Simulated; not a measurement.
# Na started in the widest void in zincblende SiGe, 65 atoms, charge +1, part 2 of 2

unnamed code, PAW. Earlier steps stand in the parts before.

## 5. Single point with HSE06

in.yaml

```yaml
crystal:
  lattice:
    - [11.079496, 0.000000, 0.000000]
    - [0.000000, 11.079496, 0.000000]
    - [0.000000, 0.000000, 11.079496]
  atoms:
    - { symbol: Si, position: [0.998488, 0.998433, 0.000271] }
    - { symbol: Si, position: [0.001500, 0.001443, 0.499886] }
    - { symbol: Si, position: [0.000227, 0.499781, 0.000163] }
    - { symbol: Si, position: [0.001700, 0.500266, 0.498515] }
    - { symbol: Si, position: [0.499837, 0.000170, 0.000163] }
    - { symbol: Si, position: [0.500320, 0.001645, 0.498515] }
    - { symbol: Si, position: [0.491966, 0.491913, 0.014161] }
    - { symbol: Si, position: [0.501508, 0.501452, 0.499208] }
    - { symbol: Si, position: [0.247117, 0.247061, 0.999048] }
    - { symbol: Si, position: [0.252609, 0.252553, 0.502865] }
    - { symbol: Si, position: [0.243203, 0.757424, 0.007735] }
    - { symbol: Si, position: [0.247117, 0.748737, 0.497373] }
    - { symbol: Si, position: [0.757479, 0.243148, 0.007735] }
    - { symbol: Si, position: [0.748793, 0.247060, 0.497373] }
    - { symbol: Si, position: [0.746820, 0.746763, 0.997075] }
    - { symbol: Si, position: [0.757480, 0.757424, 0.493459] }
    - { symbol: Si, position: [0.249632, 0.001442, 0.251756] }
    - { symbol: Si, position: [0.248261, 0.001643, 0.750576] }
    - { symbol: Si, position: [0.248261, 0.500264, 0.251956] }
    - { symbol: Si, position: [0.248955, 0.501451, 0.751764] }
    - { symbol: Si, position: [0.750017, 0.998431, 0.248744] }
    - { symbol: Si, position: [0.749909, 0.000169, 0.750092] }
    - { symbol: Si, position: [0.749909, 0.499779, 0.250483] }
    - { symbol: Si, position: [0.763906, 0.491910, 0.742223] }
    - { symbol: Si, position: [0.001500, 0.249573, 0.251755] }
    - { symbol: Si, position: [0.001702, 0.248204, 0.750575] }
    - { symbol: Si, position: [0.998490, 0.749960, 0.248743] }
    - { symbol: Si, position: [0.000228, 0.749851, 0.750091] }
    - { symbol: Si, position: [0.500322, 0.248204, 0.251954] }
    - { symbol: Si, position: [0.501507, 0.248896, 0.751763] }
    - { symbol: Si, position: [0.499836, 0.749851, 0.250482] }
    - { symbol: Si, position: [0.491969, 0.763851, 0.742221] }
    - { symbol: Ge, position: [0.123364, 0.123305, 0.125516] }
    - { symbol: Ge, position: [0.126446, 0.126387, 0.625088] }
    - { symbol: Ge, position: [0.123278, 0.624467, 0.126880] }
    - { symbol: Ge, position: [0.124652, 0.624975, 0.625261] }
    - { symbol: Ge, position: [0.624525, 0.123219, 0.126880] }
    - { symbol: Ge, position: [0.625033, 0.124592, 0.625261] }
    - { symbol: Ge, position: [0.623377, 0.623319, 0.126083] }
    - { symbol: Ge, position: [0.632895, 0.632835, 0.611039] }
    - { symbol: Ge, position: [0.367307, 0.367251, 0.132009] }
    - { symbol: Ge, position: [0.378255, 0.378197, 0.628509] }
    - { symbol: Ge, position: [0.376088, 0.877709, 0.128020] }
    - { symbol: Ge, position: [0.367307, 0.881698, 0.617561] }
    - { symbol: Ge, position: [0.877766, 0.376031, 0.128020] }
    - { symbol: Ge, position: [0.881755, 0.367251, 0.617561] }
    - { symbol: Ge, position: [0.872323, 0.872265, 0.122576] }
    - { symbol: Ge, position: [0.877766, 0.877709, 0.626342] }
    - { symbol: Ge, position: [0.374833, 0.126390, 0.376699] }
    - { symbol: Ge, position: [0.375005, 0.124593, 0.875287] }
    - { symbol: Ge, position: [0.375005, 0.624976, 0.374906] }
    - { symbol: Ge, position: [0.360785, 0.632839, 0.883147] }
    - { symbol: Ge, position: [0.875260, 0.123306, 0.373618] }
    - { symbol: Ge, position: [0.876624, 0.123222, 0.874779] }
    - { symbol: Ge, position: [0.876625, 0.624470, 0.373531] }
    - { symbol: Ge, position: [0.875828, 0.623321, 0.873631] }
    - { symbol: Ge, position: [0.126444, 0.374776, 0.376700] }
    - { symbol: Ge, position: [0.124650, 0.374949, 0.875287] }
    - { symbol: Ge, position: [0.123363, 0.875204, 0.373618] }
    - { symbol: Ge, position: [0.123277, 0.876568, 0.874779] }
    - { symbol: Ge, position: [0.625032, 0.374949, 0.374906] }
    - { symbol: Ge, position: [0.632891, 0.360729, 0.883148] }
    - { symbol: Ge, position: [0.624523, 0.876568, 0.373533] }
    - { symbol: Ge, position: [0.623376, 0.875771, 0.873632] }
    - { symbol: Na, position: [0.562378, 0.562325, 0.812633] }
  symmetry: { detect: false }
kpoints:
  mp_grid: { grid: [1, 1, 1], shift: [0.25, 0.25, 0.25] }
hamiltonian:
  xc: hse06
total_charge: 1
scf:
  occupations: { method: fermi_dirac, width: 0.01 }
output:
  forces: true
  eigenvalues: true
  populations: true
  charged_corrections: { epsilon: 14 }
  eigenstates: { kpoints: [[0.25, 0.25, 0.25]], e_range: [-6.0, 6.0], localisation: true }
```

Launch:

```console
$ dft run in.yaml --threads 8 --pin off --max-ram 118750MiB --runs-dir r --events-out ev --progress --plain --backend cuda --devices 0,
```

Output:

```text
Pseudopotentials: kind: paw
Functional definition: HSE06
  parameter a = 0.25
  parameter omega = 0.11/bohr
  exchange = pbe_x - a*pbe_x_sr(omega) + a*exact_x_sr(omega)
  correlation = pbe_c
Crystal: 65 atoms, lattice volume = 1360.066 Å³
Basis set: ecut = 420 eV, 26745 PW (Γ), exchange–correlation on 150×150×150 points (8 copies of the dense FFT grid, shifted against one another)
Bands: 357, of which v1, the nominal top of the filled ones, is band 292 counted from 1 (291 counted from 0)
Symmetry: 1 space group operations
k-points: 1
Non-local potential: Si, projectors of the file, l = 0: 2, l = 1: 2, l = 2: 2
Non-local potential: Ge, projectors of the file, l = 0: 2, l = 1: 2, l = 2: 3, l = 3: 1
Non-local potential: Na, projectors of the file, l = 0: 3, l = 1: 2, l = 2: 1
PAW form: soft (Blöchl's): semilocal exchange-correlation on the pseudo side does not see the compensation charge
PAW frozen core: Si, regenerated for the run's functional, and the local potential with it (the file was generated under x = pbe(κ = 0.804, μ = 0.2195149727645171), c = pbe(β = 0.06672455060314922))
PAW frozen core: Ge, regenerated for the run's functional, and the local potential with it (the file was generated under x = pbe(κ = 0.804, μ = 0.2195149727645171), c = pbe(β = 0.06672455060314922))
PAW frozen core: Na, regenerated for the run's functional, and the local potential with it (the file was generated under x = pbe(κ = 0.804, μ = 0.2195149727645171), c = pbe(β = 0.06672455060314922))
PAW one-centre angular grid: Si, 110 points (default); XC on 64 Gauss nodes
PAW one-centre angular grid: Ge, 590 points (default); XC on 64 Gauss nodes
PAW one-centre angular grid: Na, 110 points (default); XC on 96 Gauss nodes
Initial density: superposition of atomic densities (neutral atoms scaled as one to the charged cell's electrons: chi_scale 0, normalization atom), corrected by the library's trained network
Initial wavefunctions: pseudopotential atomic-orbital guess
Functional: x = pbe(κ = 0.804, μ = 0.2195149727645171), c = pbe(β = 0.06672455060314922), warm-up for x = pbe(κ = 0.804, μ = 0.2195149727645171) + 0.25 (exact − pbe) at short range (hse, ω = 0.20786987370883472 Å⁻¹), c = pbe(β = 0.06672455060314922); HSE06 as pw.x's `hse` composes it (authors' and Libxc's form: `xc: wpbeh`)
SCF iter   1: F=—  HF=-159275.055799 eV  |F-HF|=—  |Δ(HF+E_count)|=         —  Δρ=5.53e-3  dr2=4.06e-1  ethr=1.77e-3  ⟨swp⟩=20.0  Hψ=1517  notcnv=1
preconditioner: auto → none  [insulator: Δε(μ)=1.173 eV  Ē_g=8.083 eV  σ=0.010 eV  W_gap=1.00  n_scr=304 (ndim 8)  ℏωp=16.1 eV  f_vac=0.002  D(μ)=0.00/eV (n_scr^D=0)]
iter 2 solved again at ethr=6.21e-6 eV; its pass at ethr=6.96e-5 eV (dr2=3.63e-2 eV) is discarded
SCF iter   2: F=—  HF=-159274.936360 eV  |F-HF|=—  |Δ(HF+E_count)|=   1.19e-1  Δρ=1.60e-3  dr2=3.70e-2  ethr=6.21e-6  ⟨swp⟩=9.0  Hψ=2000  notcnv=0  defer=10
SCF iter   3: F=—  HF=-159274.928158 eV  |F-HF|=—  |Δ(HF+E_count)|=   8.20e-3  Δρ=8.22e-4  dr2=1.12e-2  ethr=6.21e-6  ⟨swp⟩=7.0  Hψ=948  notcnv=0  defer=4
SCF iter   4: F=—  HF=-159274.927609 eV  |F-HF|=—  |Δ(HF+E_count)|=   5.49e-4  Δρ=2.41e-4  dr2=1.57e-3  ethr=1.91e-6  ⟨swp⟩=6.0  Hψ=918  notcnv=0  defer=4
SCF iter   5: F=-159274.927630 eV  HF=-159274.927589 eV  |F-HF|=4.13e-5  |Δ(HF+E_count)|=   2.06e-5  Δρ=9.03e-5  dr2=8.03e-5  ethr=2.70e-7  ⟨swp⟩=5.0  Hψ=921  notcnv=0  defer=4
SCF 1 stopped early in 5 iterations: F = -159274.927630 eV  dr2 = 8.03e-5
Initial density: handed on by an earlier stage of this run
Initial wavefunctions: those handed on with the density
Functional: x = pbe(κ = 0.804, μ = 0.2195149727645171) + 0.25 (exact − pbe) at short range (hse, ω = 0.20786987370883472 Å⁻¹), c = pbe(β = 0.06672455060314922); HSE06 as pw.x's `hse` composes it (authors' and Libxc's form: `xc: wpbeh`)
Exchange kernel: α = 0.2500, screened, ω = 0.2079 Å⁻¹, Wigner–Seitz truncation, v(0) = 950.9829 eV·Å³, q-mesh 1×1×1, nearest image of the exchange supercell L = 11.08 Å, pair-density grid 48×48×48, without the augmentation charges, whose exchange is taken in its separable form (sized by the pseudopotential files, 75×75×75 at the most)
Frozen-core exchange: fock
SCF iter   1: F=—  HF=-159319.614488 eV  |F-HF|=—  |Δ(HF+E_count)|=         —  Δρ=9.04e-3  dr2=4.41e-1  ethr=1.37e-7  ⟨swp⟩=20.0  Hψ=2087  notcnv=0
preconditioner: auto → none  [insulator: Δε(μ)=1.734 eV  Ē_g=9.280 eV  σ=0.010 eV  W_gap=1.00  n_scr=304 (ndim 8)  ℏωp=16.1 eV  f_vac=0.002  D(μ)=0.00/eV (n_scr^D=0)]
SCF iter   2: F=—  HF=-159319.279792 eV  |F-HF|=—  |Δ(HF+E_count)|=   3.35e-1  Δρ=2.57e-3  dr2=8.49e-2  ethr=1.37e-7  ⟨swp⟩=5.0  Hψ=1623  notcnv=0
SCF iter   3: F=—  HF=-159319.269492 eV  |F-HF|=—  |Δ(HF+E_count)|=   1.03e-2  Δρ=1.37e-3  dr2=3.43e-2  ethr=1.37e-7  ⟨swp⟩=5.0  Hψ=1438  notcnv=0
SCF iter   4: F=—  HF=-159319.473147 eV  |F-HF|=—  |Δ(HF+E_count)|=   2.04e-1  Δρ=1.54e-3  dr2=7.57e-2  ethr=1.37e-7  ⟨swp⟩=6.0  Hψ=1597  notcnv=0
SCF iter   5: F=—  HF=-159319.468880 eV  |F-HF|=—  |Δ(HF+E_count)|=   4.27e-3  Δρ=8.16e-4  dr2=6.48e-2  ethr=1.37e-7  ⟨swp⟩=6.0  Hψ=1522  notcnv=0
SCF iter   6: F=—  HF=-159319.461552 eV  |F-HF|=—  |Δ(HF+E_count)|=   7.33e-3  Δρ=5.05e-4  dr2=2.46e-2  ethr=1.37e-7  ⟨swp⟩=5.0  Hψ=979  notcnv=0
SCF iter   7: F=—  HF=-159319.457675 eV  |F-HF|=—  |Δ(HF+E_count)|=   3.88e-3  Δρ=1.73e-4  dr2=3.08e-3  ethr=1.37e-7  ⟨swp⟩=5.0  Hψ=1025  notcnv=0
SCF iter   8: F=—  HF=-159319.457183 eV  |F-HF|=—  |Δ(HF+E_count)|=   4.92e-4  Δρ=3.38e-5  dr2=5.35e-4  ethr=1.37e-7  ⟨swp⟩=4.0  Hψ=710  notcnv=0
SCF iter   9: F=—  HF=-159319.461154 eV  |F-HF|=—  |Δ(HF+E_count)|=   3.97e-3  Δρ=1.18e-4  dr2=3.09e-4  ethr=1.35e-8  ⟨swp⟩=6.0  Hψ=1292  notcnv=0
SCF iter  10: F=-159319.461067 eV  HF=-159319.461080 eV  |F-HF|=1.30e-5  |Δ(HF+E_count)|=   7.42e-5  Δρ=1.45e-5  dr2=2.37e-5  ethr=1.35e-8  ⟨swp⟩=4.0  Hψ=785  notcnv=0
SCF 2 stopped early in 10 iterations: F = -159319.461067 eV  dr2 = 2.37e-5
  Residual-converged pass: ⟨swp⟩=4.0  Hψ=985  notcnv=0  max |occ|·‖R‖ = 5.6e-6 eV (tolerance 6.7e-6 eV)  dr2=2.36e-5  dr2_onsite=1.04e-6  max |Δocc| = 0.0e0
hybrid outer 1: dexx = +2.242e-1 eV, tail = 6.00e-4 eV
SCF iter   1: F=—  HF=-159319.466640 eV  |F-HF|=—  |Δ(HF+E_count)|=         —  Δρ=5.25e-5  dr2=3.29e-5  ethr=5.14e-7  ⟨swp⟩=17.0  Hψ=872  notcnv=0
preconditioner: auto → none  [insulator: Δε(μ)=1.765 eV  Ē_g=9.292 eV  σ=0.010 eV  W_gap=1.00  n_scr=304 (ndim 8)  ℏωp=16.1 eV  f_vac=0.003  D(μ)=0.00/eV (n_scr^D=0)]
SCF iter   2: F=—  HF=-159319.466642 eV  |F-HF|=—  |Δ(HF+E_count)|=   2.32e-6  Δρ=9.12e-6  dr2=2.51e-6  ethr=4.19e-9  ⟨swp⟩=4.0  Hψ=1064  notcnv=0
SCF iter   3: F=—  HF=-159319.466654 eV  |F-HF|=—  |Δ(HF+E_count)|=   1.22e-5  Δρ=8.28e-6  dr2=1.07e-6  ethr=1.11e-10  ⟨swp⟩=7.0  Hψ=1358  notcnv=0  defer=3
SCF iter   4: F=—  HF=-159319.466654 eV  |F-HF|=—  |Δ(HF+E_count)|=   2.12e-7  Δρ=1.75e-6  dr2=2.01e-7  ethr=1.11e-10  ⟨swp⟩=4.0  Hψ=736  notcnv=0
SCF iter   5: F=—  HF=-159319.466654 eV  |F-HF|=—  |Δ(HF+E_count)|=   3.91e-7  Δρ=1.67e-6  dr2=1.60e-7  ethr=2.69e-11  ⟨swp⟩=9.0  Hψ=1044  notcnv=0  defer=4
SCF iter   6: F=—  HF=-159319.466654 eV  |F-HF|=—  |Δ(HF+E_count)|=   1.05e-9  Δρ=9.14e-7  dr2=1.87e-7  ethr=2.69e-11  ⟨swp⟩=7.0  Hψ=753  notcnv=0  defer=4
SCF iter   7: F=-159319.466654 eV  HF=-159319.466654 eV  |F-HF|=2.38e-8  |Δ(HF+E_count)|=   3.00e-8  Δρ=3.71e-7  dr2=2.67e-8  ethr=2.69e-11  ⟨swp⟩=6.0  Hψ=679  notcnv=0  defer=3
SCF 3 converged in 7 iterations: F = -159319.466654 eV  dr2 = 2.67e-8
  Residual-converged pass: ⟨swp⟩=3.0  Hψ=709  notcnv=0  max |occ|·‖R‖ = 2.4e-6 eV (tolerance 2.5e-6 eV)  dr2=2.46e-8  dr2_onsite=6.71e-10  max |Δocc| = 0.0e0
[... from here the SCF cycle lines were not kept, up to the last twenty ...]
hybrid outer 2: dexx = +1.566e-5 eV, tail = 1.30e-7 eV, Δε = 3.72e-3 eV (about 7.84e-5 eV left of the loop's levels), ΔF = 5.70e-3 eV/Å (tail 5.41e-4)
NSCF: frozen V_eff on 1 k-points
hybrid SCF converged: 2 outer / 17 inner (+5 warm-up), last move |dexx| = 1.57e-5 eV, tail = 1.30e-7 eV
Stability not checked: this state was not tested for a lower state beside it, because the functional holds exact exchange (a hybrid, or Hartree-Fock), whose exchange loop this test does not read (fock_operator; see scf.lower_state_search)
Free energy (F): -159319.466655 eV
Harris-Foulkes:  -159319.466655 eV  (|F-HF|=2.38e-8)
Internal energy: -159319.466655 eV  (E = F + TS)
E sigma→0 (E₀):  -159319.466655 eV
Fermi energy:    7.810947 eV
--- Per-component energies (eV) ---
  E_band       = -6299.528643
  E_kinetic    = 4953.665015
  E_local      = -85941.579617  (includes V_loc(G=0)·N_el)
  E_nonlocal   = 14364.872512
  E_hartree    = 37780.394187
  E_xc         = -3415.863711
  E_vxc        = -2921.100784  (∫ρ·V_xc dr)
  E_exx        = -1965.572674  (= α·E_x^exact, valence–valence)
  E_paw        = -80210.776462  (= ΣΔE_a)
  E_vpaw       = -8385.035804  (= ΣTr[D̂ρ^β])
  E_aug_tail   = 0.008849  (compensation charges beyond the density's cutoff)
  E_ewald      = -44870.997144
  E_core_change = -13.617591  (= ΣΔE_core)
  E_smearing   = -0.000000  (= −TS)
  E_closure    = -0.000019  (closes the sum)
  E_deformation_potential = 13.629977  (in the stress; not in F)
  Σ components = -159319.466655   (vs F -159319.466655, Δ=0.00e0)
--- Forces (eV/Å), atoms counted from 1 ---
  atom   1  Si    -0.00818180    -0.00827982    -0.01328463
  atom   2  Si    -0.00197235    -0.00187674     0.00055745
  atom   3  Si    -0.00263042    -0.00352815    -0.00080847
  atom   4  Si    -0.00628717    -0.01800374    -0.00323378
  atom   5  Si    -0.00354307    -0.00252297    -0.00076869
  atom   6  Si    -0.01794164    -0.00633935    -0.00321499
  atom   7  Si     0.03247482     0.03236600    -0.08386309
  atom   8  Si     0.00031706     0.00026434    -0.02092625
  atom   9  Si    -0.00023094    -0.00030549     0.01629377
  atom  10  Si    -0.00781611    -0.00781455    -0.00790897
  atom  11  Si     0.01204734    -0.02405565    -0.02402051
  atom  12  Si    -0.00024113     0.01620770    -0.00030313
  atom  13  Si    -0.02405242     0.01200364    -0.02406114
  atom  14  Si     0.01626097    -0.00017795    -0.00025689
  atom  15  Si    -0.00765417    -0.00761678    -0.00761228
  atom  16  Si    -0.02401881    -0.02402854     0.01192243
  atom  17  Si     0.00059969    -0.00183017    -0.00205632
  atom  18  Si    -0.00322790    -0.00638450    -0.01799712
  atom  19  Si    -0.00327462    -0.01804098    -0.00629387
  atom  20  Si    -0.02103894     0.00032495     0.00025113
  atom  21  Si    -0.01323794    -0.00836290    -0.00824096
  atom  22  Si    -0.00078985    -0.00253448    -0.00343664
  atom  23  Si    -0.00077832    -0.00337665    -0.00268500
  atom  24  Si    -0.08373584     0.03241991     0.03241576
  atom  25  Si    -0.00197213     0.00068647    -0.00203765
  atom  26  Si    -0.00651223    -0.00322079    -0.01801435
  atom  27  Si    -0.00830085    -0.01317716    -0.00831425
  atom  28  Si    -0.00266486    -0.00070815    -0.00351965
  atom  29  Si    -0.01802948    -0.00316273    -0.00628815
  atom  30  Si     0.00051151    -0.02104824     0.00026921
  atom  31  Si    -0.00336855    -0.00076106    -0.00264695
  atom  32  Si     0.03233299    -0.08379635     0.03233018
  atom  33  Ge     0.00298725     0.00304166    -0.00142316
  atom  34  Ge     0.00788874     0.00800039     0.01226375
  atom  35  Ge     0.00300170     0.01694460     0.00502289
  atom  36  Ge     0.00306298     0.00511469    -0.00058532
  atom  37  Ge     0.01695873     0.00307751     0.00499186
  atom  38  Ge     0.00507921     0.00325346    -0.00053214
  atom  39  Ge     0.00072345     0.00073288     0.02184271
  atom  40  Ge    -0.01949121    -0.01936862     0.05455669
  atom  41  Ge     0.02044132     0.02034107    -0.00956721
  atom  42  Ge     0.00326700     0.00337841     0.00331215
  atom  43  Ge    -0.01272396     0.00164340     0.00176928
  atom  44  Ge     0.02045010    -0.00948367     0.02046009
  atom  45  Ge     0.00173690    -0.01276938     0.00178905
  atom  46  Ge    -0.00955146     0.02035201     0.02049793
  atom  47  Ge     0.00906512     0.00915887     0.00920720
  atom  48  Ge     0.00177283     0.00161235    -0.01261481
  atom  49  Ge     0.01227246     0.00790594     0.00797334
  atom  50  Ge    -0.00057021     0.00321446     0.00526768
  atom  51  Ge    -0.00059293     0.00519622     0.00311253
  atom  52  Ge     0.05444735    -0.01944781    -0.01937445
  atom  53  Ge    -0.00138709     0.00300367     0.00304046
  atom  54  Ge     0.00511162     0.00298079     0.01686260
  atom  55  Ge     0.00501552     0.01679421     0.00306441
  atom  56  Ge     0.02172248     0.00059395     0.00069461
  atom  57  Ge     0.00793791     0.01232343     0.00795550
  atom  58  Ge     0.00319943    -0.00052643     0.00521301
  atom  59  Ge     0.00299854    -0.00145313     0.00306190
  atom  60  Ge     0.00289539     0.00512177     0.01695727
  atom  61  Ge     0.00522060    -0.00068454     0.00310960
  atom  62  Ge    -0.01943334     0.05451134    -0.01940720
  atom  63  Ge     0.01697637     0.00506741     0.00289252
  atom  64  Ge     0.00085294     0.02174224     0.00066489
  atom  65  Na     0.00573492     0.00535782     0.00565479
  max |Σ_I F_I| component: 1.13e-4 eV/Å
--- Charged-cell corrections in eV (Makov–Payne, q = +1.000 e, ε = 14.000) ---
  F (periodic)     = -159319.466655  (uncorrected; the corrections below are reported, never added to it)
  E_corr1          = +0.131698  (monopole, q²α_M/2εL)
  F Makov-Payne    = -159319.334957  (F + E_corr1; no measured alignment; for a localised charge, not one spread in a band: unchecked)
--- Band table (eV) ---
  k-point 0: bands = [... 280 lower levels ..., "5.7833", "5.8238", "5.8502", "5.8719", "5.8719", "5.9635", "5.9635", "6.3407", "6.3407", "6.3666", "6.9284", "6.9284", "8.6935", "8.6935", "8.7863", "8.9463", "9.1655", "9.1655", "9.1832", "9.6550", "9.6550", "9.6809", "9.7884", "9.7884", ... 53 higher levels ...]
--- Löwdin populations: 65 sites ---
  site symbol       q [e]
     0     Si      3.8817
     1     Si      3.8822
     2     Si      3.8813
     3     Si      3.8809
     4     Si      3.8813
     5     Si      3.8808
     6     Si      3.9815
     7     Si      3.8910
     8     Si      3.8789
     9     Si      3.8773
    10     Si      3.8745
    11     Si      3.8789
    12     Si      3.8745
    13     Si      3.8789
    14     Si      3.9045
    15     Si      3.8745
    16     Si      3.8821
    17     Si      3.8808
    18     Si      3.8808
    19     Si      3.8910
    20     Si      3.8817
    21     Si      3.8813
    22     Si      3.8813
    23     Si      3.9815
    24     Si      3.8822
    25     Si      3.8809
    26     Si      3.8817
    27     Si      3.8813
    28     Si      3.8808
    29     Si      3.8910
    30     Si      3.8813
    31     Si      3.9815
    32     Ge     14.0342
    33     Ge     14.0346
    34     Ge     14.0360
    35     Ge     14.0338
    36     Ge     14.0360
    37     Ge     14.0338
    38     Ge     14.0399
    39     Ge     14.1080
    40     Ge     14.0294
    41     Ge     14.0565
    42     Ge     14.0321
    43     Ge     14.0294
    44     Ge     14.0321
    45     Ge     14.0294
    46     Ge     14.0301
    47     Ge     14.0321
    48     Ge     14.0346
    49     Ge     14.0338
    50     Ge     14.0338
    51     Ge     14.1080
    52     Ge     14.0342
    53     Ge     14.0360
    54     Ge     14.0360
    55     Ge     14.0399
    56     Ge     14.0346
    57     Ge     14.0338
    58     Ge     14.0342
    59     Ge     14.0360
    60     Ge     14.0338
    61     Ge     14.1080
    62     Ge     14.0360
    63     Ge     14.0399
    64     Na      8.2432
  spilling = 0.003242 (of n_electrons = 584.000000)
```

Wall time 37 s (1 × NVIDIA GB300 Max-Q with 8 threads of Arm Neoverse-V2, shared host); peak host memory 4.5 GiB.

At the single k point (¼, ¼, ¼) the filled levels end at 6.928 eV and the empty ones begin at 8.693 eV, a spacing of 1.77 eV.

The states next to the gap (eigenstates.tsv), from the top filled level:

| level (eV) | spin | filling | atoms sharing it | main element | its share | largest atom |
| --- | --- | --- | --- | --- | --- | --- |
| 0.00 | both | 2.00 | 64.5 | Si | 0.50 | – |
| 0.00 | both | 2.00 | 64.5 | Si | 0.50 | – |
| 1.77 | both | 0.00 | 58.5 | Si | 0.55 | – |
| 1.77 | both | 0.00 | 58.5 | Si | 0.55 | – |
| 1.86 | both | 0.00 | 61.0 | Si | 0.55 | – |
| 2.02 | both | 0.00 | 59.7 | Si | 0.54 | – |
| 2.24 | both | 0.00 | 62.8 | Si | 0.55 | – |
| 2.24 | both | 0.00 | 62.8 | Si | 0.55 | – |

## 6. Outcome

What follows sums up all 2 parts.

| level | time | top filled to lowest empty (eV) |
| --- | --- | --- |
| PBEsol, relaxation | 7.3 s (GPU) | 1.10 |
| HSE06 | 33 s (GPU) | 1.81 |
| HSE06, at the band's top | 37 s (GPU) | 1.77 |

```
                   quantity                             value
                 relaxation  5 recorded steps, 1.03 eV gained
              largest shift                     0.16 Å (Ge42)
barrier forwards, backwards                     1.03, 1.02 eV
                       jump                      Na by 2.41 Å
            band iterations                                 4
    top less start by HSE06                           1.11 eV
```

**In words.** Relaxation gains 1.03 eV, with shifts up to 0.16 Å (Ge42). The PBEsol barrier is 1.03 eV forwards and 1.02 eV back, about 40 times kT at 300 K, without charge corrections. The cell's size and k points aren't converged for it. The top is a first-order saddle. On the same two geometries HSE06 gives 1.11 eV. At the same k points, PBEsol gives a spacing 0.71 eV smaller than the 1.81 eV of HSE06. In a defect cell this spacing can involve defect levels, so it need not be the gap. No spin–orbit coupling is included; with elements this heavy it would shift the edges.
